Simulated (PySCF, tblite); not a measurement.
# C₆H₈BNO₂, a cluster of ions as drawn: infrared bands, interaction energy, NMR shifts and electronic excitations, part 2 of 3

tblite 0.8.0 and PySCF 2.14.0. Atoms count from 0, parts from 1. Earlier steps stand in the parts before.

## 5. Shielding tensors: PBE0/pcSseg-1

What the job is given:

```
{"job": {"kind": "nmr", "xc": "PBE0", "basis": "pcSseg-1"}, "charge": 0, "multiplicity": 1, "parts": [{"atoms": "0-14", "charge": 1, "multiplicity": 1}, {"atoms": "15-17", "charge": -1, "multiplicity": 1}]}
C     -2.046291     0.145941    -0.241280
N     -0.616654     0.049713    -0.065185
C      0.133331     1.182796     0.079105
C      1.471801     1.138159     0.231799
C      2.115398    -0.138570     0.234913
C      1.414596    -1.246211    -0.046230
C      0.003157    -1.147026    -0.510095
H     -2.522214    -0.727170     0.207567
H     -2.415021     1.040500     0.255495
H     -2.320261     0.188295    -1.299856
H     -0.421930     2.106672     0.135350
H      2.041452     2.036951     0.386724
H      3.158163    -0.199792     0.506104
H      1.856322    -2.228856    -0.049877
H     -0.603178    -2.014248    -0.217439
O     -0.032130    -1.235371    -1.985144
B      0.335786    -0.322218    -2.833509
O      0.613409     0.486536    -3.677699
```

Level: GIAO PBE0/pcSseg-1 NMR shielding, non-relativistic, gas phase.

Output:

```text
coarse grid: 15800 points
cycle   1  E = -462.6939778839  dE =  1.844e+00  |g| = 1.005e+00  |ddm| = 3.987e+00
cycle   2  E = -462.1773590829  dE =  5.166e-01  |g| = 1.881e+00  |ddm| = 1.809e+00
cycle   3  E = -462.8764538022  dE = -6.991e-01  |g| = 3.144e-01  |ddm| = 1.269e+00
cycle   4  E = -462.8948354069  dE = -1.838e-02  |g| = 1.008e-01  |ddm| = 2.501e-01
cycle   5  E = -462.8962694839  dE = -1.434e-03  |g| = 3.661e-02  |ddm| = 8.109e-02
cycle   6  E = -462.8965543829  dE = -2.849e-04  |g| = 9.049e-03  |ddm| = 3.789e-02
cycle   7  E = -462.8965696972  dE = -1.531e-05  |g| = 4.137e-03  |ddm| = 9.748e-03
cycle   8  E = -462.8965734921  dE = -3.795e-06  |g| = 7.936e-04  |ddm| = 3.836e-03
final grid: 154840 points
cycle   9  E = -462.9764503222  dE = -3.415e-05  |g| = 1.632e-02  |ddm| = 4.241e-02
cycle  10  E = -462.9763704755  dE =  7.985e-05  |g| = 2.672e-02  |ddm| = 2.882e-02
cycle  11  E = -462.9765003964  dE = -1.299e-04  |g| = 2.905e-03  |ddm| = 1.702e-02
cycle  12  E = -462.9765020188  dE = -1.622e-06  |g| = 7.042e-04  |ddm| = 2.086e-03
cycle  13  E = -462.9765021022  dE = -8.349e-08  |g| = 2.190e-04  |ddm| = 5.865e-04
cycle  14  E = -462.9765021117  dE = -9.445e-09  |g| = 5.087e-05  |ddm| = 1.991e-04
cycle  15  E = -462.9765021121  dE = -3.880e-10  |g| = 2.841e-05  |ddm| = 6.577e-05
converged SCF energy = -462.9765021121

GIAO shielding tensors (ppm)
atom      isotropic    diamagn.    paramagn.     s11        s22        s33       span
  0 C      144.310     245.733    -101.423    112.181    134.014    186.734     74.553
  1 N      150.429     332.355    -181.926     73.355    168.238    209.695    136.340
  2 C       46.419     254.825    -208.405    -52.625     59.695    132.188    184.814
  3 C       80.651     256.135    -175.483    -19.013     88.716    172.252    191.265
  4 C       52.199     254.012    -201.813    -63.642     42.026    178.212    241.854
  5 C       72.895     255.129    -182.234    -24.859     79.938    163.607    188.467
  6 C       95.278     244.689    -149.412     57.818     90.762    137.253     79.435
  7 H       28.649      29.626      -0.978     24.333     26.362     35.252     10.919
  8 H       28.586      30.167      -1.581     24.285     26.972     34.501     10.216
  9 H       27.724      29.497      -1.773     22.843     26.600     33.729     10.887
 10 H       25.238      33.051      -7.813     21.927     25.460     28.328      6.401
 11 H       26.026      31.774      -5.749     23.548     26.389     28.140      4.591
 12 H       24.962      30.248      -5.286     23.058     24.883     26.945      3.887
 13 H       25.964      30.795      -4.831     22.171     27.114     28.606      6.435
 14 H       25.822      31.220      -5.398     23.700     24.516     29.251      5.551
 15 O      229.274     397.072    -167.798    180.520    228.514    278.788     98.268
 16 B       91.706     208.468    -116.762     25.180     29.730    220.206    195.026
 17 O      170.137     395.112    -224.975     47.478     90.570    372.364    324.886

== part 1 alone, relaxed ==
coarse grid: 12544 points
cycle   1  E = -287.5059537876  dE =  1.508e+00  |g| = 3.859e-01  |ddm| = 3.512e+00
cycle   2  E = -287.4253129078  dE =  8.064e-02  |g| = 7.060e-01  |ddm| = 8.866e-01
cycle   3  E = -287.5442874930  dE = -1.190e-01  |g| = 4.945e-02  |ddm| = 5.382e-01
cycle   4  E = -287.5445767729  dE = -2.893e-04  |g| = 3.596e-02  |ddm| = 6.461e-02
cycle   5  E = -287.5449009948  dE = -3.242e-04  |g| = 5.188e-03  |ddm| = 3.097e-02
cycle   6  E = -287.5449066836  dE = -5.689e-06  |g| = 1.898e-03  |ddm| = 5.095e-03
final grid: 121216 points
cycle   7  E = -287.5841179424  dE = -3.821e-05  |g| = 6.221e-03  |ddm| = 3.737e-02
cycle   8  E = -287.5841190027  dE = -1.060e-06  |g| = 5.967e-03  |ddm| = 1.107e-02
cycle   9  E = -287.5841280791  dE = -9.076e-06  |g| = 9.339e-04  |ddm| = 5.557e-03
cycle  10  E = -287.5841282749  dE = -1.958e-07  |g| = 3.755e-04  |ddm| = 1.041e-03
cycle  11  E = -287.5841283088  dE = -3.390e-08  |g| = 5.505e-05  |ddm| = 2.945e-04
cycle  12  E = -287.5841283093  dE = -5.102e-10  |g| = 2.920e-05  |ddm| = 6.035e-05
converged SCF energy = -287.5841283093

GIAO shielding tensors (ppm)
atom      isotropic    diamagn.    paramagn.     s11        s22        s33       span
  0 C      138.967     245.250    -106.282    103.921    124.630    188.351     84.430
  1 N       41.825     334.408    -292.583   -113.084     11.009    227.550    340.634
  2 C       36.544     254.556    -218.012    -58.253     24.511    143.374    201.627
  3 C       48.645     256.532    -207.887    -62.081     27.264    180.753    242.835
  4 C       29.878     253.094    -223.216    -88.265    -11.283    189.183    277.448
  5 C       48.721     256.342    -207.621    -62.557     27.456    181.265    243.821
  6 C       37.017     254.430    -217.414    -57.873     21.384    147.539    205.413
  7 H       26.869      27.397      -0.528     23.004     24.513     33.090     10.086
  8 H       27.349      28.012      -0.664     22.493     26.782     32.772     10.279
  9 H       27.039      27.715      -0.675     22.245     26.043     32.831     10.586
 10 H       23.035      30.974      -7.939     18.431     23.101     27.574      9.143
 11 H       23.144      29.198      -6.054     19.902     23.373     26.158      6.256
 12 H       22.575      28.672      -6.097     19.745     22.044     25.938      6.192
 13 H       23.103      29.228      -6.125     19.826     23.333     26.150      6.324
 14 H       22.964      30.904      -7.940     18.203     22.950     27.740      9.537

== part 2 alone, relaxed ==
coarse grid: 3264 points
cycle   1  E = -174.9874903220  dE =  3.079e-01  |g| = 1.079e+00  |ddm| = 1.637e+00
cycle   2  E = -174.6886457876  dE =  2.988e-01  |g| = 1.672e+00  |ddm| = 1.310e+00
cycle   3  E = -175.2013543379  dE = -5.127e-01  |g| = 6.263e-02  |ddm| = 8.026e-01
cycle   4  E = -175.2023024719  dE = -9.481e-04  |g| = 1.776e-02  |ddm| = 6.441e-02
cycle   5  E = -175.2023659970  dE = -6.353e-05  |g| = 2.774e-03  |ddm| = 1.284e-02
cycle   6  E = -175.2023673583  dE = -1.361e-06  |g| = 3.520e-04  |ddm| = 1.385e-03
final grid: 33624 points
cycle   7  E = -175.2411887410  dE = -6.101e-06  |g| = 1.227e-02  |ddm| = 1.473e-02
cycle   8  E = -175.2411482811  dE =  4.046e-05  |g| = 1.975e-02  |ddm| = 1.349e-02
cycle   9  E = -175.2412146103  dE = -6.633e-05  |g| = 1.387e-04  |ddm| = 8.408e-03
cycle  10  E = -175.2412146134  dE = -3.133e-09  |g| = 5.791e-05  |ddm| = 1.074e-04
cycle  11  E = -175.2412146140  dE = -6.592e-10  |g| = 1.086e-05  |ddm| = 5.063e-05
converged SCF energy = -175.2412146140

GIAO shielding tensors (ppm)
atom      isotropic    diamagn.    paramagn.     s11        s22        s33       span
  0 O      276.863     399.927    -123.065    207.547    207.552    415.489    207.942
  1 B       91.813     207.022    -115.210     23.888     23.888    227.663    203.775
  2 O      276.860     399.927    -123.068    207.544    207.546    415.489    207.945
```

Wall time 87 s (1 thread of Arm Neoverse N1, shared host); peak memory 0.96 GiB.

Shifts follow as δ = σ(reference) − σ, with reference shieldings (ppm) from runs at the same level and on the same kind of geometry: ¹H TMS 31.72, ¹³C TMS 186.9, ¹⁵N NH3 267.7, ¹⁷O H2O 336.1, ¹¹B BF3·OEt2 100.1. The references are single molecules in the gas phase, so shifts against H2O, NH3, PH3, H3PO4 or CFCl3 are not on the usual liquid scales and can be off by tens of ppm.

| atoms | environment | σ (ppm) | δ (ppm) |
| --- | --- | --- | --- |
| C2 | carbon bonded to C, N, H | 46.4 | 140.5 |
| C4 | carbon bonded to 2 C, H | 52.2 | 134.7 |
| C5 | carbon bonded to 2 C, H | 72.9 | 114.0 |
| C3 | carbon bonded to 2 C, H | 80.7 | 106.3 |
| C6 | carbon bonded to C, N, O, H | 95.3 | 91.6 |
| C0 | carbon bonded to N, 3 H | 144.3 | 42.6 |
| H12 | hydrogen on a carbon bonded to 2 C | 24.96 | 6.76 |
| H10 | hydrogen on a carbon bonded to C, N | 25.24 | 6.48 |
| H14 | hydrogen on a carbon bonded to C, N, O | 25.82 | 5.89 |
| H13 | hydrogen on a carbon bonded to 2 C | 25.96 | 5.75 |
| H11 | hydrogen on a carbon bonded to 2 C | 26.03 | 5.69 |
| H9 | hydrogen on a carbon bonded to N | 27.72 | 3.99 |
| H8 | hydrogen on a carbon bonded to N | 28.59 | 3.13 |
| H7 | hydrogen on a carbon bonded to N | 28.65 | 3.07 |
| N1 | nitrogen bonded to 3 C | 150.4 | 117.3 |
| O17 | oxygen bonded to B | 170.1 | 165.9 |
| O15 | oxygen bonded to C, B | 229.3 | 106.8 |
| B16 | boron bonded to 2 O | 91.7 | 8.4 |

The run also stored atomic charges by several schemes (e):

| atoms | Mulliken | IAO | Hirshfeld | ESP fit |
| --- | --- | --- | --- | --- |
| C0 | -0.06 | -0.31 | -0.06 | -0.35 |
| N1 | -0.62 | -0.14 | -0.03 | -0.21 |
| C2 | 0.19 | -0.04 | 0.01 | 0.04 |
| C3 | -0.19 | -0.24 | -0.09 | -0.51 |
| C4 | -0.04 | -0.13 | -0.04 | 0.23 |
| C5 | -0.14 | -0.22 | -0.08 | -0.71 |
| C6 | 0.31 | 0.17 | 0.10 | 0.70 |
| O15 | -0.52 | -0.44 | -0.18 | -0.58 |
| B16 | 0.58 | 0.57 | 0.30 | 0.80 |
| O17 | -0.44 | -0.50 | -0.38 | -0.63 |

Mayer bond orders: C0–N1 0.94, N1–C2 1.07, C2–C3 1.68, C3–C4 1.20, C4–C5 1.72, C5–C6 1.10, C6–N1 1.03, O15–B16 1.22, B16–O17 2.23, C6–O15 0.73.

Ring of atoms N1, C2, C3, C4, C5, C6: NICS(0) -2.4, NICS(1) -4.2, NICS(1)zz -8.3 ppm (means of both faces).

Against the parts alone, each relaxed by itself:

| atom | σ alone (ppm) | σ in the cluster | shift on binding (ppm) |
| --- | --- | --- | --- |
| N1 | 41.82 | 150.43 | -108.60 |
| O17 | 276.86 | 170.14 | +106.72 |
| C6 | 37.02 | 95.28 | -58.26 |
| O15 | 276.86 | 229.27 | +47.59 |
| C3 | 48.65 | 80.65 | -32.01 |
| H11 | 23.14 | 26.03 | -2.88 |
| H13 | 23.10 | 25.96 | -2.86 |
| H14 | 22.96 | 25.82 | -2.86 |
| H12 | 22.58 | 24.96 | -2.39 |

## 6. Interaction energy: PW6B95-D3(BJ)/def2-SVP

Same as in step 5 but for these lines:

```diff
@@ -1,2 +1,2 @@
-{"job": {"kind": "nmr", "xc": "PBE0", "basis": "pcSseg-1"}, "charge": 0, "multiplicity": 1, "parts": [{"atoms": "0-14", "charge": 1, "multiplicity": 1}, {"atoms": "15-17", "charge": -1, "multiplicity": 1}]}
+{"job": {"kind": "inter", "xc": "PW6B95", "basis": "def2-SVP", "disp": "d3bj"}, "charge": 0, "multiplicity": 1, "parts": [{"atoms": "0-14", "charge": 1, "multiplicity": 1}, {"atoms": "15-17", "charge": -1, "multiplicity": 1}]}
 C     -2.046291     0.145941    -0.241280
```

Level: PW6B95-D3(BJ)/def2-SVP interaction energy, counterpoise and uncorrected, gas phase.

Output:

```text
part 1, own basis, geometry of the cluster
coarse grid: 55976 points
cycle   1  E = -288.0346375556  dE =  1.320e+00  |g| = 3.984e-01  |ddm| = 4.149e+00
cycle   2  E = -287.9252250506  dE =  1.094e-01  |g| = 7.656e-01  |ddm| = 1.098e+00
cycle   3  E = -288.0783107899  dE = -1.531e-01  |g| = 5.304e-02  |ddm| = 7.237e-01
cycle   4  E = -288.0786768869  dE = -3.661e-04  |g| = 3.970e-02  |ddm| = 9.098e-02
cycle   5  E = -288.0790641021  dE = -3.872e-04  |g| = 9.981e-03  |ddm| = 4.270e-02
cycle   6  E = -288.0790868911  dE = -2.279e-05  |g| = 3.551e-03  |ddm| = 1.203e-02
cycle   7  E = -288.0790902275  dE = -3.336e-06  |g| = 5.267e-04  |ddm| = 3.732e-03
final grid: 121216 points
cycle   8  E = -288.0791672789  dE = -3.400e-08  |g| = 7.854e-04  |ddm| = 2.588e-03
cycle   9  E = -288.0791670476  dE =  2.312e-07  |g| = 1.186e-03  |ddm| = 1.934e-03
cycle  10  E = -288.0791674364  dE = -3.888e-07  |g| = 1.791e-04  |ddm| = 1.275e-03
cycle  11  E = -288.0791674456  dE = -9.123e-09  |g| = 2.274e-05  |ddm| = 1.906e-04
cycle  12  E = -288.0791674457  dE = -1.220e-10  |g| = 7.516e-06  |ddm| = 2.582e-05
converged SCF energy = -288.0791674457

part 2, own basis, geometry of the cluster
coarse grid: 15544 points
cycle   1  E = -175.2469206996  dE =  3.436e-01  |g| = 1.139e+00  |ddm| = 2.294e+00
cycle   2  E = -174.9019894862  dE =  3.449e-01  |g| = 1.749e+00  |ddm| = 1.728e+00
cycle   3  E = -175.4921115917  dE = -5.901e-01  |g| = 1.299e-01  |ddm| = 1.127e+00
cycle   4  E = -175.4939998566  dE = -1.888e-03  |g| = 9.872e-02  |ddm| = 1.521e-01
cycle   5  E = -175.4958613685  dE = -1.862e-03  |g| = 1.469e-02  |ddm| = 6.643e-02
cycle   6  E = -175.4959065566  dE = -4.519e-05  |g| = 2.132e-03  |ddm| = 1.657e-02
cycle   7  E = -175.4959074464  dE = -8.898e-07  |g| = 2.434e-04  |ddm| = 1.785e-03
final grid: 33624 points
cycle   8  E = -175.4959312374  dE = -1.940e-08  |g| = 5.339e-04  |ddm| = 1.149e-03
cycle   9  E = -175.4959311575  dE =  7.989e-08  |g| = 8.536e-04  |ddm| = 8.176e-04
cycle  10  E = -175.4959312915  dE = -1.340e-07  |g| = 2.530e-05  |ddm| = 5.062e-04
cycle  11  E = -175.4959312916  dE = -4.678e-11  |g| = 2.027e-05  |ddm| = 2.752e-05
converged SCF energy = -175.4959312916

part 1, own basis, relaxed alone
coarse grid: 55976 points
cycle   1  E = -288.0901884518  dE =  1.490e+00  |g| = 3.691e-01  |ddm| = 4.212e+00
cycle   2  E = -288.0205658955  dE =  6.962e-02  |g| = 6.530e-01  |ddm| = 9.926e-01
cycle   3  E = -288.1271554592  dE = -1.066e-01  |g| = 4.550e-02  |ddm| = 5.993e-01
cycle   4  E = -288.1274014346  dE = -2.460e-04  |g| = 3.429e-02  |ddm| = 7.294e-02
cycle   5  E = -288.1277049202  dE = -3.035e-04  |g| = 4.454e-03  |ddm| = 3.439e-02
cycle   6  E = -288.1277093836  dE = -4.463e-06  |g| = 1.548e-03  |ddm| = 5.119e-03
final grid: 121216 points
cycle   7  E = -288.1277694424  dE =  1.480e-07  |g| = 1.973e-03  |ddm| = 4.772e-03
cycle   8  E = -288.1277687950  dE =  6.474e-07  |g| = 2.608e-03  |ddm| = 3.705e-03
cycle   9  E = -288.1277703646  dE = -1.570e-06  |g| = 2.395e-04  |ddm| = 2.085e-03
cycle  10  E = -288.1277703765  dE = -1.192e-08  |g| = 3.317e-05  |ddm| = 1.771e-04
cycle  11  E = -288.1277703767  dE = -2.747e-10  |g| = 9.997e-06  |ddm| = 4.102e-05
converged SCF energy = -288.1277703767

part 2, own basis, relaxed alone
coarse grid: 15544 points
cycle   1  E = -175.2550048812  dE =  3.364e-01  |g| = 1.135e+00  |ddm| = 2.287e+00
cycle   2  E = -174.9248685501  dE =  3.301e-01  |g| = 1.729e+00  |ddm| = 1.699e+00
cycle   3  E = -175.5009855200  dE = -5.761e-01  |g| = 6.302e-02  |ddm| = 1.092e+00
cycle   4  E = -175.5020480275  dE = -1.063e-03  |g| = 1.765e-02  |ddm| = 1.028e-01
cycle   5  E = -175.5021137894  dE = -6.576e-05  |g| = 2.885e-03  |ddm| = 2.269e-02
cycle   6  E = -175.5021153715  dE = -1.582e-06  |g| = 3.602e-04  |ddm| = 2.621e-03
final grid: 33624 points
cycle   7  E = -175.5022372231  dE =  1.094e-08  |g| = 7.976e-04  |ddm| = 1.306e-03
cycle   8  E = -175.5022370457  dE =  1.774e-07  |g| = 1.273e-03  |ddm| = 1.221e-03
cycle   9  E = -175.5022373441  dE = -2.984e-07  |g| = 1.179e-05  |ddm| = 7.537e-04
cycle  10  E = -175.5022373442  dE = -2.115e-11  |g| = 7.001e-06  |ddm| = 1.744e-05
converged SCF energy = -175.5022373442

cluster
final grid: 154840 points
cycle   1  E = -463.7169852523  dE = -2.610e-01  |g| = 5.520e-01  |ddm| = 2.788e+00
cycle   2  E = -463.6335140956  dE =  8.347e-02  |g| = 8.635e-01  |ddm| = 1.791e+00
cycle   3  E = -463.7892692469  dE = -1.558e-01  |g| = 9.485e-02  |ddm| = 8.688e-01
cycle   4  E = -463.7905689851  dE = -1.300e-03  |g| = 5.969e-02  |ddm| = 1.294e-01
cycle   5  E = -463.7912537960  dE = -6.848e-04  |g| = 2.145e-02  |ddm| = 5.994e-02
cycle   6  E = -463.7913493147  dE = -9.552e-05  |g| = 5.207e-03  |ddm| = 2.494e-02
cycle   7  E = -463.7913553610  dE = -6.046e-06  |g| = 1.904e-03  |ddm| = 6.573e-03
cycle   8  E = -463.7913562677  dE = -9.067e-07  |g| = 3.823e-04  |ddm| = 2.761e-03
cycle   9  E = -463.7913563079  dE = -4.021e-08  |g| = 1.357e-04  |ddm| = 6.859e-04
cycle  10  E = -463.7913563124  dE = -4.472e-09  |g| = 4.106e-05  |ddm| = 1.868e-04
cycle  11  E = -463.7913563128  dE = -4.504e-10  |g| = 1.388e-05  |ddm| = 6.871e-05
converged SCF energy = -463.7913563128

part 1 in the basis of the cluster
final grid: 154840 points
cycle   1  E = -288.0809418617  dE = -1.772e-03  |g| = 4.577e-03  |ddm| = 5.387e-01
cycle   2  E = -288.0809481775  dE = -6.316e-06  |g| = 2.449e-03  |ddm| = 2.962e-02
cycle   3  E = -288.0809485905  dE = -4.130e-07  |g| = 2.112e-03  |ddm| = 6.243e-03
cycle   4  E = -288.0809497070  dE = -1.117e-06  |g| = 5.947e-04  |ddm| = 2.460e-03
cycle   5  E = -288.0809497941  dE = -8.704e-08  |g| = 1.138e-04  |ddm| = 6.938e-04
cycle   6  E = -288.0809497973  dE = -3.265e-09  |g| = 3.005e-05  |ddm| = 1.376e-04
cycle   7  E = -288.0809497976  dE = -2.265e-10  |g| = 1.107e-05  |ddm| = 4.166e-05
converged SCF energy = -288.0809497976

part 2 in the basis of the cluster
final grid: 154840 points
cycle   1  E = -175.5093793773  dE = -1.345e-02  |g| = 4.599e-02  |ddm| = 9.691e-01
cycle   2  E = -175.5088876124  dE =  4.918e-04  |g| = 7.266e-02  |ddm| = 8.405e-02
cycle   3  E = -175.5098695264  dE = -9.819e-04  |g| = 1.256e-02  |ddm| = 5.508e-02
cycle   4  E = -175.5098960423  dE = -2.652e-05  |g| = 5.582e-03  |ddm| = 1.226e-02
cycle   5  E = -175.5099017497  dE = -5.707e-06  |g| = 1.238e-03  |ddm| = 4.442e-03
cycle   6  E = -175.5099020940  dE = -3.443e-07  |g| = 7.140e-05  |ddm| = 1.508e-03
cycle   7  E = -175.5099020957  dE = -1.668e-09  |g| = 1.842e-05  |ddm| = 1.742e-04
cycle   8  E = -175.5099020958  dE = -1.002e-10  |g| = 3.850e-06  |ddm| = 6.307e-05
converged SCF energy = -175.5099020958

Interaction energy (kcal/mol)
  counterpoise     -127.674
  uncorrected      -137.561
  dispersion part    -1.856
  deformation        34.456
  binding           -93.219

Decomposition of the uncorrected value (kcal/mol)
  electrostatic    -244.380
  Pauli             319.131
  orbital          -210.456
  dispersion         -1.856

Charge of each part in the cluster: 0.495 -0.495
```

Run time: 2.2 min. Hardware: 1 thread of Arm Neoverse N1, shared host; peak memory 0.64 GiB.

Counterpoise interaction energy: -127.7 kcal/mol.

At this geometry C6 and O15 of different parts are bonded (1.48 Å), so this energy is mostly that of cutting a chemical bond between strained fragments, not an intermolecular interaction.

[end of part 2 of 3]
